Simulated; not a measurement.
# TiMn2: from a guess to a relaxed structure, part 3 of 3

The task: take a trial cell of TiMn2 to zero force and stress.

DFT PBE, scalar-relativistic, plane waves, PAW.

## 5. Changing settings: mp_grid.grid [9, 9, 9], dispersion d3bjatm

input.yaml

```yaml
crystal:
  lattice:
    - [-4.6992118314, 4.6992118314, 1.3304549642]
    - [4.6992118314, -4.6992118314, 1.3304549642]
    - [4.6992118314, 4.6992118314, -1.3304549642]
  atoms:
    - { symbol: Ti, position: [0.75, 0.25, 0.5], spin: -0.95 }
    - { symbol: Ti, position: [0.0, 0.0, 0.0], spin: -0.95 }
    - { symbol: Mn, position: [0.875, 0.125, 0.75], spin: 3.44 }
    - { symbol: Mn, position: [0.375, 0.125, 0.25], spin: 3.44 }
    - { symbol: Mn, position: [0.875, 0.625, 0.75], spin: 3.44 }
    - { symbol: Mn, position: [0.875, 0.125, 0.25], spin: 3.44 }
basis:
  ecutwfc: 420
kpoints:
  mp_grid: { grid: [9, 9, 9] }
hamiltonian:
  xc: pbe
  dispersion: d3bjatm
scf:
  occupations: { method: gaussian, width: 0.1 }
output:
  forces: true
  eigenvalues: true
  stress: true
magnetization:
  spin_polarized: true
```

The run is started by

```bash
$ dft run input.yaml --threads 4 --pin off --max-ram 8192MiB --backend cpu --events-out ev --progress --plain --runs-dir out
```

The log of the run:

```text
Warning: RAYON_NUM_THREADS=4 ignored (pool sized by the plan → 4); use --threads N
basis.fft_grid_basis auto: the FFT boxes are laid along the combinations [[1, 1, 0], [0, 1, 0], [0, 0, 1]] of the cell's own vectors, 2.661, 6.778 and 6.778 Å long. The dense box has 18×48×48 points. Along the cell's own vectors, as sized, it would have 48×48×48, 2.67 times as many. Of the 16 symmetry operations that the crystal satisfies within crystal.symmetry.tolerance (time reversal apart; of a slab, those that keep its plane) the dense box along the cell's own vectors carries 16, and the one as laid loses 14 of those. basis.fft_grid_basis: typed keeps the cell's own vectors: state it where this run's energies or levels are differenced outside the engine with another run's, or held beside a run that keeps those vectors.
Engine: dft, x86_64-unknown-linux-gnu
Pseudopotentials: kind: paw
Pseudopotential: Ti, paw, valence charge 12, recommended cutoff 420 eV (normal), Ti.paw
Pseudopotential: Mn, paw, valence charge 15, recommended cutoff 420 eV (normal), Mn.paw
Functional definition: PBE
  parameter kappa = 0.804
  parameter beta = 0.06672455060314922
  exchange = pbe_x(kappa = kappa, mu = beta*pi^2/3)
  correlation = pbe_c(beta = beta)
Crystal: 6 atoms, lattice volume = 117.520 Å³
Basis set: ecut = 420 eV, 2301 PW (Γ), FFT grids on a1+a2, a2, a3, exchange–correlation on 36×96×96 points (8 copies of the dense FFT grid, shifted against one another)
Bands: 60, of which v1, the nominal top of the filled ones, is band 42 counted from 1 (41 counted from 0)
Symmetry: 16 space group operations
Space group: I41/amd (ITA 141), of the structure as read, at distance tolerance 4.9e-5 Å
Magnetic group: BNS 141.551 (UNI 1211), of the structure as read, at distance tolerance 4.9e-5 Å
k-points: 75 of 729
Non-local potential: Ti, projectors of the file, l = 0: 3, l = 1: 2, l = 2: 3, l = 3: 1
Non-local potential: Mn, projectors of the file, l = 0: 3, l = 1: 2, l = 2: 3, l = 3: 1
PAW form: soft (Blöchl's): semilocal exchange-correlation on the pseudo side does not see the compensation charge
PAW one-centre angular grid: Ti, 590 points (default); XC on 64 Gauss nodes
PAW one-centre angular grid: Mn, 590 points (default); XC on 64 Gauss nodes
Initial density: superposition of atomic densities (chi_scale 0.1, normalization cell)
Starting moments: Σ|m| = 15.66 μB on 6 of 6 sites
Initial wavefunctions: pseudopotential atomic-orbital guess
Functional: x = pbe(κ = 0.804, μ = 0.2195149727645171), c = pbe(β = 0.06672455060314922)
SCF iter   1: F=—  HF=-20586.899094 eV  |F-HF|=—  |Δ(HF+E_count)|=         —  Δρ=3.45e-2 (↑2.14e-2 ↓3.45e-2)  dr2=2.78e0  dr2_m=6.06e-1  M=12.229 μB ∫|m|=15.871 μB  β_m=0.30  ethr=3.10e-3  ⟨swp⟩=4.6  Hψ=28095  notcnv=0
Mixer restart at iter 1: flushing history
preconditioner: auto → Kerker (q_TF=auto, 2.580 Å⁻¹)  [metal: Δε(μ)=0.000 eV  Ē_g=4.318 eV  σ=0.100 eV  W_gap=0.00  n_scr=28 (ndim 8)  ℏωp=20.6 eV  f_vac=0.005  D(μ)=5.91/eV (n_scr^D=60)]
spin=Collinear: Kerker preconditioning applied to the charge; magnetization (m = ρ↑ − ρ↓) channel mixes plain (no charge-response kernel on spin).
SCF iter   2: F=—  HF=-20588.258245 eV  |F-HF|=—  |Δ(HF+E_count)|=    1.36e0  Δρ=2.65e-2 (↑2.00e-2 ↓2.65e-2)  dr2=2.21e0  dr2_m=3.91e-1  M=12.124 μB ∫|m|=16.206 μB  β_m=0.65  ethr=3.10e-3  ⟨swp⟩=1.1  Hψ=10386  notcnv=0  defer=91
SCF iter   3: F=—  HF=-20590.684022 eV  |F-HF|=—  |Δ(HF+E_count)|=    2.43e0  Δρ=1.14e-2 (↑1.14e-2 ↓1.01e-2)  dr2=7.37e-1  dr2_m=6.54e-2  M=11.393 μB ∫|m|=16.560 μB  β_m=0.65  ethr=2.63e-3  ⟨swp⟩=2.5  Hψ=13760  notcnv=0  defer=1025
SCF iter   4: F=—  HF=-20590.475057 eV  |F-HF|=—  |Δ(HF+E_count)|=   2.09e-1  Δρ=7.72e-3 (↑4.17e-3 ↓7.72e-3)  dr2=2.79e-1  dr2_m=1.49e-2  M=11.287 μB ∫|m|=16.620 μB  β_m=0.83  ethr=8.77e-4  ⟨swp⟩=2.1  Hψ=11781  notcnv=0  defer=1053
SCF iter   5: F=—  HF=-20590.483611 eV  |F-HF|=—  |Δ(HF+E_count)|=   8.55e-3  Δρ=4.60e-3 (↑4.60e-3 ↓2.52e-3)  dr2=6.30e-2  dr2_m=4.55e-3  M=11.216 μB ∫|m|=16.443 μB  β_m=0.88  ethr=3.33e-4  ⟨swp⟩=2.0  Hψ=13292  notcnv=0  defer=1057
SCF iter   6: F=—  HF=-20590.469061 eV  |F-HF|=—  |Δ(HF+E_count)|=   1.45e-2  Δρ=1.26e-3 (↑1.26e-3 ↓1.12e-3)  dr2=1.02e-2  dr2_m=1.42e-4  M=11.228 μB ∫|m|=16.408 μB  β_m=0.94  ethr=7.50e-5  ⟨swp⟩=2.8  Hψ=14275  notcnv=0  defer=1065
SCF iter   7: F=—  HF=-20590.470349 eV  |F-HF|=—  |Δ(HF+E_count)|=   1.29e-3  Δρ=1.01e-3 (↑4.45e-4 ↓1.01e-3)  dr2=3.93e-3  dr2_m=1.53e-4  M=11.237 μB ∫|m|=16.438 μB  β_m=0.97  ethr=1.21e-5  ⟨swp⟩=2.1  Hψ=12061  notcnv=0  defer=1065
SCF iter   8: F=—  HF=-20590.471048 eV  |F-HF|=—  |Δ(HF+E_count)|=   6.99e-4  Δρ=5.28e-4 (↑3.37e-4 ↓5.28e-4)  dr2=6.00e-4  dr2_m=5.85e-5  M=11.242 μB ∫|m|=16.429 μB  β_m=0.98  ethr=4.68e-6  ⟨swp⟩=2.0  Hψ=12422  notcnv=0  defer=1065
SCF iter   9: F=—  HF=-20590.471202 eV  |F-HF|=—  |Δ(HF+E_count)|=   1.54e-4  Δρ=3.92e-4 (↑1.62e-4 ↓3.92e-4)  dr2=4.94e-4  dr2_m=1.80e-5  M=11.248 μB ∫|m|=16.433 μB  β_m=0.99  ethr=7.14e-7  ⟨swp⟩=2.4  Hψ=13664  notcnv=0  defer=1062
SCF iter  10: F=—  HF=-20590.471231 eV  |F-HF|=—  |Δ(HF+E_count)|=   2.93e-5  Δρ=5.94e-5 (↑5.39e-5 ↓5.94e-5)  dr2=1.23e-5  dr2_m=2.20e-7  M=11.247 μB ∫|m|=16.432 μB  β_m=1.00  ethr=5.89e-7  ⟨swp⟩=2.0  Hψ=11500  notcnv=0  defer=1062
SCF iter  11: F=—  HF=-20590.471240 eV  |F-HF|=—  |Δ(HF+E_count)|=   8.82e-6  Δρ=1.07e-5 (↑1.07e-5 ↓8.87e-6)  dr2=3.12e-7  dr2_m=1.17e-8  M=11.246 μB ∫|m|=16.431 μB  β_m=1.00  ethr=1.47e-8  ⟨swp⟩=2.0  Hψ=11950  notcnv=0  defer=1062
SCF iter  12: F=—  HF=-20590.471240 eV  |F-HF|=—  |Δ(HF+E_count)|=   4.35e-7  Δρ=6.07e-6 (↑6.07e-6 ↓3.72e-6)  dr2=7.88e-8  dr2_m=4.24e-9  M=11.246 μB ∫|m|=16.431 μB  β_m=1.00  ethr=3.71e-10  ⟨swp⟩=2.0  Hψ=11855  notcnv=0  defer=1062
SCF iter  13: F=-20590.471240 eV  HF=-20590.471240 eV  |F-HF|=7.35e-10  |Δ(HF+E_count)|=   2.52e-8  Δρ=7.45e-7 (↑4.05e-7 ↓7.45e-7)  dr2=1.85e-9  dr2_m=1.50e-10  M=11.246 μB ∫|m|=16.432 μB  ethr=9.38e-11  ⟨swp⟩=8.2  Hψ=34760  notcnv=0
SCF 1 converged in 13 iterations: F = -20590.471240 eV  dr2 = 1.85e-9
SCF converged after 13 iterations
Magnetization: 11.2463 μB (47.6231 up, 36.3769 down)
Absolute magnetization: 16.4316 μB (∫|ρ↑−ρ↓|, with the PAW one-centre terms)
Spin contamination: 1.7397 ħ² per cell (⟨S²⟩ above its minimum at these occupations)
Per-site moments (μB) at R_I (Å): [(-0.8871423805729757, 0.9788756119389269), (-0.887142380572976, 0.9788756119389269), (3.1370788839721078, 0.9788756119389269), (3.1370788839721073, 0.9788756119389275), (3.1370788839721087, 0.9788756119389274), (3.137078883972106, 0.9788756119389269)]
Free energy (F): -20590.471240 eV
Harris-Foulkes:  -20590.471240 eV  (|F-HF|=7.35e-10)
Internal energy: -20590.443533 eV  (E = F + TS)
E sigma→0 (E₀):  -20590.457386 eV
Entropy (-TS):   -0.027707 eV (-4.618 meV/atom)
Fermi energy:    10.338720 eV
--- Per-component energies (eV) ---
  E_band       = -1591.530692
  E_kinetic    = 1762.482755
  E_local      = -11814.377394  (includes V_loc(G=0)·N_el)
  E_nonlocal   = 1014.094688
  E_hartree    = 4916.575792
  E_xc         = -641.662161
  E_vxc        = -815.021129  (∫ρ·V_xc dr)
  E_paw        = -7317.050844  (= ΣΔE_a)
  E_vpaw       = -1571.861176  (= ΣTr[D̂ρ^β])
  E_aug_tail   = 0.000213  (compensation charges beyond the density's cutoff)
  E_ewald      = -8507.968868
  E_disp       = -2.537714  (pairwise vdW)
  E_smearing   = -0.027707  (= −TS)
  E_closure    = 0.000000  (closes the sum)
  Σ components = -20590.471240   (vs F -20590.471240, Δ=0.00e0)
--- Forces (eV/Å), atoms counted from 1 ---
  atom   1  Ti    -0.00000000     0.00000000     0.00000000
  atom   2  Ti     0.00000000    -0.00000000    -0.00000000
  atom   3  Mn     0.00000000    -0.00000000     0.00000000
  atom   4  Mn     0.00000000    -0.00000000    -0.00000000
  atom   5  Mn     0.00000000    -0.00000000     0.00000000
  atom   6  Mn     0.00000000    -0.00000000    -0.00000000
  max |Σ_I F_I| component: 7.32e-28 eV/Å
--- Stress (GPa, compression-positive) ---
       -3.415276       0.000000       0.000000
        0.000000      -3.415276      -0.000000
        0.000000      -0.000000      -3.106739
  P = ⅓ Tr σ = -3.3124 GPa (-33.124 kbar)
--- Band table (eV; the first three rows and the last of 150) ---
  k-point 0 ↑: bands = ["-70.2454", "-70.2444", "-70.2444", "-70.2436", "-45.4312", "-45.4186", "-39.2476", "-39.2408", "-39.2408", "-39.2339", "-38.8852", "-38.8852", "-38.8761", "-38.8712", "-38.8035", "-38.8035", "-38.7995", "-38.7980", "-21.7739", "-21.7739", "-21.7318", "-21.7318", "-21.3539", "-21.3512", "4.3492", "6.4352", "6.4352", "6.8943", "6.9228", "7.4408", "7.5041", "7.5355", "7.6853", "7.6853", "8.1397", "8.3109", "8.3109", "8.3490", "8.8770", "8.9337", "9.1146", "9.1146", "9.1423", "9.1644", "9.1644", "9.1718", "9.2155", "9.8120", "9.8120", "10.4951", "10.8757", "10.9178", "11.1626", "11.1626", "11.3040", "13.3375", "13.5426", "13.7120", "13.7120", "14.1275"]
  k-point 1 ↑: bands = ["-70.2453", "-70.2445", "-70.2444", "-70.2436", "-45.4309", "-45.4190", "-39.2474", "-39.2410", "-39.2406", "-39.2341", "-38.8849", "-38.8847", "-38.8763", "-38.8716", "-38.8034", "-38.8034", "-38.7996", "-38.7982", "-21.7726", "-21.7726", "-21.7331", "-21.7331", "-21.3538", "-21.3513", "4.3942", "6.3472", "6.4595", "6.9148", "6.9206", "7.4457", "7.5192", "7.5471", "7.6608", "7.7004", "8.0220", "8.2033", "8.2848", "8.4743", "8.8792", "8.8865", "9.1152", "9.1206", "9.1418", "9.1603", "9.1616", "9.1632", "9.2108", "9.7886", "10.0056", "10.2956", "10.7539", "11.0061", "11.1762", "11.3790", "11.4033", "13.3317", "13.5890", "13.7239", "13.7264", "14.1152"]
  k-point 2 ↑: bands = ["-70.2452", "-70.2445", "-70.2443", "-70.2437", "-45.4298", "-45.4201", "-39.2468", "-39.2416", "-39.2400", "-39.2347", "-38.8841", "-38.8834", "-38.8771", "-38.8727", "-38.8031", "-38.8030", "-38.8000", "-38.7988", "-21.7690", "-21.7690", "-21.7368", "-21.7368", "-21.3535", "-21.3515", "4.5277", "6.1014", "6.5274", "6.9092", "6.9752", "7.4598", "7.5665", "7.5816", "7.6043", "7.7473", "7.8159", "8.0330", "8.2107", "8.7128", "8.7356", "8.8866", "9.1168", "9.1176", "9.1404", "9.1448", "9.1485", "9.1552", "9.1983", "9.7432", "10.0287", "10.3648", "10.4763", "11.1599", "11.3127", "11.5690", "11.7719", "13.2885", "13.7310", "13.7590", "13.7671", "14.0798"]
  k-point 74 ↓: bands = ["-66.7090", "-66.7089", "-66.7088", "-66.7086", "-46.3492", "-46.3489", "-35.7859", "-35.7853", "-35.7671", "-35.7665", "-35.3994", "-35.3980", "-35.3978", "-35.3964", "-35.3381", "-35.3381", "-35.3380", "-35.3380", "-22.7107", "-22.7092", "-22.6668", "-22.6653", "-22.2666", "-22.2665", "5.7185", "5.8176", "7.0464", "7.1199", "8.6114", "8.6274", "8.7001", "8.7122", "9.6998", "9.7186", "9.9015", "9.9920", "10.0079", "10.0871", "10.1770", "10.1817", "10.8530", "10.8537", "11.8633", "11.8686", "12.0960", "12.1710", "12.4624", "12.5308", "12.6847", "12.7096", "12.7738", "12.7744", "13.0820", "13.1250", "13.2096", "13.2210", "13.8694", "13.8919", "14.1400", "14.1709"]
```

It took 23 s on 4 threads of Intel Xeon Platinum 8259CL at 2.50GHz (Skylake/Cascade Lake), shared host; peak memory 1.1 GiB.

| run | ending | energy change | pressure (GPa) | gap (eV) | abs. moment (μB) | force (eV/Å) | cycles | time |
| --- | --- | --- | --- | --- | --- | --- | --- | --- |
| step 4 | converged | 0 | 0.0 | 0.00 | 16.40 | 0.00 | - | 4.2 min |
| variant | converged | -423.1 meV/atom (offset of the dispersion model) | -3.3 | 0.00 | 16.43 | 0.00 | 13 | 23 s |

Changing the k-point mesh and dispersion term moves the energy by -423.1 meV/atom, and the pressure goes from 0.0 to -3.3 GPa.

## 6. Outcome

The summary covers parts 1 to 3. Changes of volume or cell count from the first structure of part 1.

| quantity | value |
| --- | --- |
| symmetry at the end (tolerance 0.05 Å) | space group I4_1/amd (No. 141) |
| conventional cell | a = 9.398 Å, b = 9.398 Å, c = 2.661 Å, α = 90.00°, β = 90.00°, γ = 90.00° |
| volume | 19.59 Å³/atom |
| energy over the elements | +1.14 eV/atom |
| gap on the mesh | none (metal) |
| total moment | 11.27 μB/cell |

**Reading.** The space group I4_1/amd (No. 141) is kept, and the volume per atom grows by 23.2 % from the first guess. With a positive formation energy it can't be a ground state. No finished test with a distortion of lower symmetry is shown, so the end may be a saddle point. Other magnetic orders were not searched.
